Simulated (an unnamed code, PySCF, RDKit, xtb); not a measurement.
# Which structure has the formula SiNH2SF?, part 2 of 2

Only the formula SiNH2SF is given. Aim: find the structure of lowest free energy at 298.15 K, then its properties.

xtb, the unnamed code and PySCF; isolated molecules. Earlier steps stand in the parts before.

### Step 12. Density, orbitals and dipole (PBE0/def2-TZVPD)

input.yaml

```yaml
crystal:
  periodic: [false, false, false]
  atoms:
    - {symbol: F, position_ang: [-0.870177, 2.763289, 1.579554]}
    - {symbol: "N", position_ang: [-0.147166, 0.611789, 0.326388]}
    - {symbol: S, position_ang: [-1.371228, 3.014284, -1.553506]}
    - {symbol: Si, position_ang: [-0.805946, 2.143806, 0.085979]}
    - {symbol: H, position_ang: [0.017840, -0.028881, -0.442108]}
    - {symbol: H, position_ang: [0.116844, 0.250324, 1.237222]}
basis:
  gaussian: {orbitals: def2-TZVPD}
output: {forces: true, orbitals: {seedname: orbitals}}
hamiltonian: {xc: {name: PBE0}}
```

Launch:

```sh
$ dft run input.yaml --threads 1 --pin off --max-ram 2610MiB --events-out events.jsonl --progress --plain --runs-dir runs
```

Log, cut to the lines that bear on the results:

```text
Warning: RAYON_NUM_THREADS=1 ignored (pool sized by the plan → 1); use --threads N
Functional definition: PBE0
  name "PBE0"
[...]
1089 factors; their error is unknown
[...]
mean field -22946.91061972 eV, -843.2834113002 hartree, gradient 4.2e-5 eV, S^2 0.000000; 0 other end points of the search recorded, 0 dependent functions left out
[...]
reference -22946.91066450 eV, -843.2834129457 hartree; 24, 24 occupied and 160, 160 virtual orbitals, 1089 factors
Total energy: -22946.91066450 eV, -843.2834129457 hartree
Atom 0 at    -0.870177     2.763289     1.579554 Å, force     0.040533    -0.411268    -1.008320 eV/Å
Atom 1 at    -0.147166     0.611789     0.326388 Å, force    -0.061541     0.143421    -0.021269 eV/Å
Atom 2 at    -1.371228     3.014284    -1.553506 Å, force     0.119226    -0.180717     0.355247 eV/Å
Atom 3 at    -0.805946     2.143806     0.085979 Å, force     0.075244     0.045439     0.738610 eV/Å
Atom 4 at     0.017840    -0.028881    -0.442108 Å, force    -0.067870     0.247287     0.263425 eV/Å
Atom 5 at     0.116844     0.250324     1.237222 Å, force    -0.105592     0.155838    -0.327693 eV/Å
Dipole moment:     0.332139    -0.708541     0.327339 e Å
```

It took 6.6 s on 1 thread of Arm Neoverse V2, shared host.

### Step 13. Frequencies after a tight-binding relaxation (GFN2-xTB)

start.xyz

```xyz
6
c807a
F     -0.870177     2.763289     1.579554
N     -0.147166     0.611789     0.326388
S     -1.371228     3.014284    -1.553506
Si    -0.805946     2.143806     0.085979
H      0.017840    -0.028881    -0.442108
H      0.116844     0.250324     1.237222
```

Launch:

```sh
$ xtb start.xyz --gfn 2 --ohess tight
```

Log, cut to the lines that bear on the results:

```text
* xtb version 6.7.1
[...]
          :  # basis functions                  30          :
[...]
          :  # electrons                        24          :
[...]
          :  Hamiltonian                  GFN2-xTB          :
[...]
          :  net charge                          0          :
          :  unpaired electrons                  0          :
[...]
   *** convergence criteria satisfied after 15 iterations ***
[...]
   *** GEOMETRY OPTIMIZATION CONVERGED AFTER 10 ITERATIONS ***
[...]
   *** convergence criteria satisfied after 3 iterations ***
[...]
         ::                     SUMMARY                     ::
         :::::::::::::::::::::::::::::::::::::::::::::::::::::
         :: total energy             -13.744344216835 Eh    ::
         :: gradient norm              0.000015058103 Eh/a0 ::
         :: HOMO-LUMO gap              3.836741461912 eV    ::
         ::.................................................::
         :: SCC energy               -13.844162374534 Eh    ::
         :: -> isotropic ES            0.037332724798 Eh    ::
         :: -> anisotropic ES          0.003071443225 Eh    ::
         :: -> anisotropic XC         -0.008778902427 Eh    ::
         :: -> dispersion             -0.003548689391 Eh    ::
         :: repulsion energy           0.099818157699 Eh    ::
         :: add. restraining           0.000000000000 Eh    ::
         :: total charge               0.000000000000 e     ::
         :::::::::::::::::::::::::::::::::::::::::::::::::::::
[...]
        12        2.0000           -0.3773757             -10.2689 (HOMO)
        13                         -0.2363778              -6.4322 (LUMO)
[...]
     #   Z          covCN         q      C6AA      α(0)
     1   9          0.705    -0.249    11.768     4.051
     2   7          2.542    -0.341    28.798     7.970
     3  16          0.883    -0.287   151.381    20.811
     4  14          2.410     0.522   175.223    28.857
     5   1          0.861     0.162     1.321     1.801
     6   1          0.861     0.192     1.148     1.679
[...]
          | TOTAL ENERGY              -13.744344216837 Eh   |
          | TOTAL ENTHALPY            -13.707845908082 Eh   |
          | TOTAL FREE ENERGY         -13.743411380056 Eh   |
          | GRADIENT NORM               0.000014896646 Eh/α |
[...]
```

### Step 14. Electronic excitations (TD-B3LYP/def2-SVPD)

An in-house driver calls PySCF's response routines at TD-B3LYP/def2-SVPD; it has no typed input.

Log:

```text
coarse grid: 6640 points
cycle   1  E = -843.1347379740  dE =  4.036e-01  |g| = 6.511e-01  |ddm| = 3.145e+00
cycle   2  E = -842.9883533229  dE =  1.464e-01  |g| = 1.041e+00  |ddm| = 1.748e+00
cycle   3  E = -843.2305188016  dE = -2.422e-01  |g| = 9.147e-02  |ddm| = 1.113e+00
cycle   4  E = -843.2323748115  dE = -1.856e-03  |g| = 4.283e-02  |ddm| = 1.398e-01
cycle   5  E = -843.2328502640  dE = -4.755e-04  |g| = 1.042e-02  |ddm| = 5.190e-02
cycle   6  E = -843.2328811866  dE = -3.092e-05  |g| = 1.679e-03  |ddm| = 1.710e-02
cycle   7  E = -843.2328817101  dE = -5.236e-07  |g| = 1.081e-03  |ddm| = 3.007e-03
final grid: 57016 points
cycle   8  E = -843.3180599455  dE = -7.415e-06  |g| = 4.732e-03  |ddm| = 2.218e-02
cycle   9  E = -843.3180512591  dE =  8.686e-06  |g| = 8.106e-03  |ddm| = 9.047e-03
cycle  10  E = -843.3180644840  dE = -1.322e-05  |g| = 2.567e-04  |ddm| = 5.874e-03
cycle  11  E = -843.3180644952  dE = -1.113e-08  |g| = 1.360e-04  |ddm| = 4.063e-04
cycle  12  E = -843.3180644998  dE = -4.633e-09  |g| = 3.212e-05  |ddm| = 2.013e-04
cycle  13  E = -843.3180645001  dE = -2.769e-10  |g| = 1.328e-05  |ddm| = 6.157e-05
converged SCF energy = -843.3180645001

Static polarisability (au): isotropic 55.643, principal 44.527 51.021 71.380

Singlet excitations
state   eV       nm        f      main configurations
  1   4.7887    258.9   0.02557   H->L 0.99
  2   4.8945    253.3   0.00095   H->L+1 0.91, H-1->L 0.08
  3   4.9475    250.6   0.02045   H-1->L 0.90, H->L+1 0.09
  4   5.7227    216.7   0.07388   H-1->L+1 0.84
  5   6.8173    181.9   0.01317   H-1->L+2 0.89
  6   6.9105    179.4   0.04457   H-2->L 0.93
  7   6.9131    179.3   0.02398   H->L+2 0.85
  8   7.4562    166.3   0.00700   H->L+3 0.66, H-3->L 0.29

Triplet excitations (Tamm-Dancoff, eV): 4.4255 4.4764 4.5171
```

The roots found:

```
excited state  energy (eV)  strength
            1        4.789    0.0256
            2        4.894    0.0009
            3        4.947    0.0204
            4        5.723    0.0739
            5        6.817    0.0132
            6        6.910    0.0446
            7        6.913    0.0240
            8        7.456    0.0070
```

### Step 15. NMR shieldings (GIAO PBE0/pcSseg-1)

An in-house driver calls PySCF's response routines at GIAO PBE0/pcSseg-1; it has no typed input.

Log:

```text
coarse grid: 6640 points
cycle   1  E = -843.0195139643  dE =  4.184e-01  |g| = 6.454e-01  |ddm| = 2.422e+00
cycle   2  E = -842.9215424180  dE =  9.797e-02  |g| = 9.568e-01  |ddm| = 1.333e+00
cycle   3  E = -843.1088687658  dE = -1.873e-01  |g| = 8.499e-02  |ddm| = 8.724e-01
cycle   4  E = -843.1102279079  dE = -1.359e-03  |g| = 4.076e-02  |ddm| = 1.121e-01
cycle   5  E = -843.1106640599  dE = -4.362e-04  |g| = 8.293e-03  |ddm| = 4.493e-02
cycle   6  E = -843.1106816889  dE = -1.763e-05  |g| = 1.624e-03  |ddm| = 9.435e-03
cycle   7  E = -843.1106820316  dE = -3.427e-07  |g| = 8.031e-04  |ddm| = 1.824e-03
final grid: 57016 points
cycle   8  E = -843.1368881602  dE = -1.162e-05  |g| = 6.871e-03  |ddm| = 1.410e-02
cycle   9  E = -843.1368704978  dE =  1.766e-05  |g| = 1.093e-02  |ddm| = 1.342e-02
cycle  10  E = -843.1368986062  dE = -2.811e-05  |g| = 4.905e-04  |ddm| = 8.955e-03
cycle  11  E = -843.1368986750  dE = -6.880e-08  |g| = 2.328e-04  |ddm| = 8.801e-04
cycle  12  E = -843.1368986901  dE = -1.515e-08  |g| = 4.702e-05  |ddm| = 2.859e-04
cycle  13  E = -843.1368986905  dE = -3.940e-10  |g| = 1.847e-05  |ddm| = 5.018e-05
converged SCF energy = -843.1368986905

GIAO shielding tensors (ppm)
atom      isotropic    diamagn.    paramagn.     s11        s22        s33       span
  0 F      276.929     468.419    -191.490    193.168    259.399    378.222    185.054
  1 N      209.984     321.323    -111.339    174.936    191.838    263.179     88.243
  2 S      760.798    1058.051    -297.253    658.420    763.732    860.242    201.822
  3 Si     308.078     880.061    -571.984    102.660    254.588    566.985    464.324
  4 H       28.909      32.647      -3.738     22.650     25.753     38.326     15.676
  5 H       28.875      31.343      -2.469     22.187     24.534     39.903     17.715
```

Isotropic shieldings, averaged over atoms that the bond graph makes equivalent (absolute, not shifts):

| atoms | shielding (ppm) |
| --- | --- |
| F1 | 276.9 |
| N2 | 210.0 |
| S3 | 760.8 |
| Si4 | 308.1 |
| H5, H6 | 28.89 |

### Step 16. The cation at the same geometry (PBE0/def2-TZVPD)

Edit input.yaml of step 12 so:

```diff
@@ -1 +1,4 @@
+basis:
+  gaussian:
+    orbitals: def2-TZVPD
 crystal:
@@ -9,5 +12,7 @@
     - {symbol: H, position_ang: [0.116844, 0.250324, 1.237222]}
-basis:
-  gaussian: {orbitals: def2-TZVPD}
-output: {forces: true, orbitals: {seedname: orbitals}}
-hamiltonian: {xc: {name: PBE0}}
+total_charge: 1
+magnetization:
+  spin_polarized: true
+  initial_magnetization: 1
+hamiltonian:
+  xc: pbe0
```

Launch:

```sh
$ dft run input.yaml --threads 1 --pin off --max-ram 2610MiB --events-out events.jsonl --progress --plain --runs-dir runs
```

Log:

```text
Warning: RAYON_NUM_THREADS=1 ignored (pool sized by the plan → 1); use --threads N
Functional definition: PBE0
  name "PBE0"
  parameter a = 0.25
  parameter kappa = 0.804
  parameter beta = 0.06672455060314922
  exchange = (1 - a)*pbe_x(kappa = kappa, mu = beta*pi^2/3) + a*exact_x
  correlation = pbe_c(beta = beta)
1089 factors; their error is unknown
mean field evaluation 1: about -22922.2491 eV, gradient 6.7e1 eV
mean field evaluation 2: about -22868.3625 eV, gradient 1.2e2 eV
mean field evaluation 4: about -22936.9350 eV, gradient 7.4e0 eV
mean field evaluation 8: about -22937.1645 eV, gradient 1.4e-1 eV
mean field evaluation 16: about -22937.2101 eV, gradient 8.5e-4 eV
mean field evaluation 32: about -22937.2101 eV, gradient 2.1e-5 eV
mean field -22937.21009104 eV, -842.9269234464 hartree, gradient 8.5e-6 eV, S^2 0.755172; 2 other end points of the search recorded, 0 dependent functions left out
reference -22937.21012523 eV, -842.9269247026 hartree; 24, 23 occupied and 160, 161 virtual orbitals, 1089 factors
Total energy: -22937.21012523 eV, -842.9269247026 hartree
```

Run time: 28 s. Hardware: 1 thread of Arm Neoverse V2, shared host; peak memory 0.69 GiB.

Difference from the parent: 9.70 eV.

### Step 17. The anion at the same geometry (PBE0/def2-TZVPD)

Edit input.yaml of step 16 so:

```diff
@@ -1,4 +1 @@
-basis:
-  gaussian:
-    orbitals: def2-TZVPD
 crystal:
@@ -12,7 +9,7 @@
     - {symbol: H, position_ang: [0.116844, 0.250324, 1.237222]}
-total_charge: 1
-magnetization:
-  spin_polarized: true
-  initial_magnetization: 1
-hamiltonian:
-  xc: pbe0
+basis:
+  gaussian: {orbitals: def2-TZVPD}
+hamiltonian: {xc: pbe0}
+total_charge: -1
+scf: {lower_state_search: "off"}
+magnetization: {spin_polarized: true, initial_magnetization: 1}
```

Launch:

```sh
$ dft run input.yaml --threads 1 --pin off --max-ram 2610MiB --events-out events.jsonl --progress --plain --runs-dir runs
```

Log, cut to the lines that bear on the results:

```text
Warning: RAYON_NUM_THREADS=1 ignored (pool sized by the plan → 1); use --threads N
Functional definition: PBE0
  name "PBE0"
[...]
1089 factors; their error is unknown
[...]
mean field -22946.75247118 eV, -843.2775994484 hartree, gradient 5.3e-6 eV, S^2 0.753772; 0 other end points of the search recorded, 0 dependent functions left out
reference -22946.75250299 eV, -843.2776006173 hartree; 25, 24 occupied and 159, 160 virtual orbitals, 1089 factors
Total energy: -22946.75250299 eV, -843.2776006173 hartree
Checks for a lower state left out: stability, starts, cluster_reference, orbital_swaps, neighbouring_geometries, increment
```

It took 6.6 s on 1 thread of Arm Neoverse V2, shared host.

Parent less the species with the added electron: -0.16 eV. The extra electron isn't bound at this geometry, so the number measures the basis, not the molecule.

### Step 18. The triplet at the same geometry (PBE0/def2-TZVPD)

Edit input.yaml of step 17 so:

```diff
@@ -11,5 +11,3 @@
   gaussian: {orbitals: def2-TZVPD}
+magnetization: {spin_polarized: true, initial_magnetization: 2}
 hamiltonian: {xc: pbe0}
-total_charge: -1
-scf: {lower_state_search: "off"}
-magnetization: {spin_polarized: true, initial_magnetization: 1}
```

Launch:

```sh
$ dft run input.yaml --threads 1 --pin off --max-ram 2610MiB --events-out events.jsonl --progress --plain --runs-dir runs
```

Log:

```text
Warning: RAYON_NUM_THREADS=1 ignored (pool sized by the plan → 1); use --threads N
Functional definition: PBE0
  name "PBE0"
  parameter a = 0.25
  parameter kappa = 0.804
  parameter beta = 0.06672455060314922
  exchange = (1 - a)*pbe_x(kappa = kappa, mu = beta*pi^2/3) + a*exact_x
  correlation = pbe_c(beta = beta)
1089 factors; their error is unknown
mean field evaluation 1: about -22934.1779 eV, gradient 4.7e1 eV
mean field evaluation 2: about -22902.6546 eV, gradient 8.5e1 eV
mean field evaluation 4: about -22942.1571 eV, gradient 6.3e0 eV
mean field evaluation 8: about -22942.2989 eV, gradient 1.5e-1 eV
mean field evaluation 16: about -22942.3452 eV, gradient 2.2e-3 eV
mean field evaluation 32: about -22942.3452 eV, gradient 2.2e-6 eV
mean field -22942.34520532 eV, -843.1156354155 hartree, gradient 8.6e-6 eV, S^2 2.009833; 4 other end points of the search recorded, 0 dependent functions left out
reference -22942.34525071 eV, -843.1156370836 hartree; 25, 23 occupied and 159, 161 virtual orbitals, 1089 factors
Total energy: -22942.34525071 eV, -843.1156370836 hartree
```

It took 37 s on 1 thread of Arm Neoverse V2, shared host; peak memory 0.69 GiB.

It lies 4.57 eV above the singlet.

### Step 19. Stability of the closed-shell solution (PBE0/def2-SVP)

Edit start.xyz of step 13 so:

```diff
@@ -1,3 +1,3 @@
 6
-c807a
+FH2NSSi
 F     -0.870177     2.763289     1.579554
```

job.py

```python
from pyscf import gto, dft

mol = gto.M(
    atom='start.xyz',
    verbose=3,
    basis='def2-svp',
    max_memory=1860,
)

ks = dft.RKS(mol)
ks.xc = 'pbe0'
ks = ks.density_fit(auxbasis='def2-universal-jkfit')
ks.grids.level = 3
ks.max_cycle = 100
ks.kernel()
if not ks.converged:
    ks = ks.newton().run(ks.mo_coeff, ks.mo_occ)

e_tot = ks.e_tot
print(f'total energy: {e_tot:.8f} hartree')
mo_i, mo_e, stable_i, stable_e = ks.stability(internal=True, external=True, return_status=True)
print('stable: internal', stable_i, 'external', stable_e)
```

Launch:

```sh
$ OMP_NUM_THREADS=1 python job.py
```

Log:

```text
converged SCF energy = -842.839483467904
total energy: -842.83948347 hartree
<class 'pyscf.df.df_jk.DFRKS'> wavefunction is stable in the internal stability analysis
<class 'pyscf.df.df_jk.DFRKS'> wavefunction is stable in the real -> complex stability analysis
<class 'pyscf.df.df_jk.DFRKS'> wavefunction is stable in the RHF/RKS -> UHF/UKS stability analysis
stable: internal True external True
```

### Step 20. Summary of results

This closing draws on all 2 parts.

| quantity | value |
| --- | --- |
| lowest structure found | N[Si](F)=S, singlet, Cs |
| next finalist | N=[Si](F)S, singlet, 31.2 kcal/mol higher in G |
| share at equilibrium, among the finalists | 100.0 % |
| funnel | 58 starts, 41 minima at GFN2-xTB, 8 screening runs, 3 relaxed, 3 ranked |
| harmonic wavenumbers, lowest and highest (B3LYP-D3(BJ)/def2-SVP) | 226 and 3692 cm⁻¹ |
| rotational constants, same geometry | 0.2727, 0.1103, 0.07854 cm⁻¹ |
| dipole moment (PBE0/def2-TZVPD) | 4.07 D |
| HOMO energy (PBE0/def2-TZVPD) | -7.43 eV |
| LUMO energy (PBE0/def2-TZVPD) | -1.20 eV |
| HOMO–LUMO gap (PBE0/def2-TZVPD) | 6.24 eV |
| lowest excitation (TD-B3LYP/def2-SVPD) | 4.79 eV (f = 0.026) |
| lowest triplet excitation, same level, Tamm-Dancoff | 4.43 eV |
| vertical ionisation energy | 9.70 eV |
| vertical electron affinity | -0.16 eV (unbound: the value depends on the basis) |
| vertical triplet less singlet | +4.57 eV |

`N[Si](F)=S` comes out lowest. Among the finalists first place is clear (31.2 kcal/mol); structures outside the list aren't covered. GFN2-xTB, HF/STO-3G, r2SCAN-D4/def2-SVP, B3LYP-D3(BJ)/def2-SVP, HF/def2-TZVP and MP2/def2-TZVP already put its bonding pattern lowest among the structures in one piece. Lowest found is not proven lowest: the search is finite, and each finalist counts with one conformer. Patterns outside the rules of the enumeration were met only by chance.
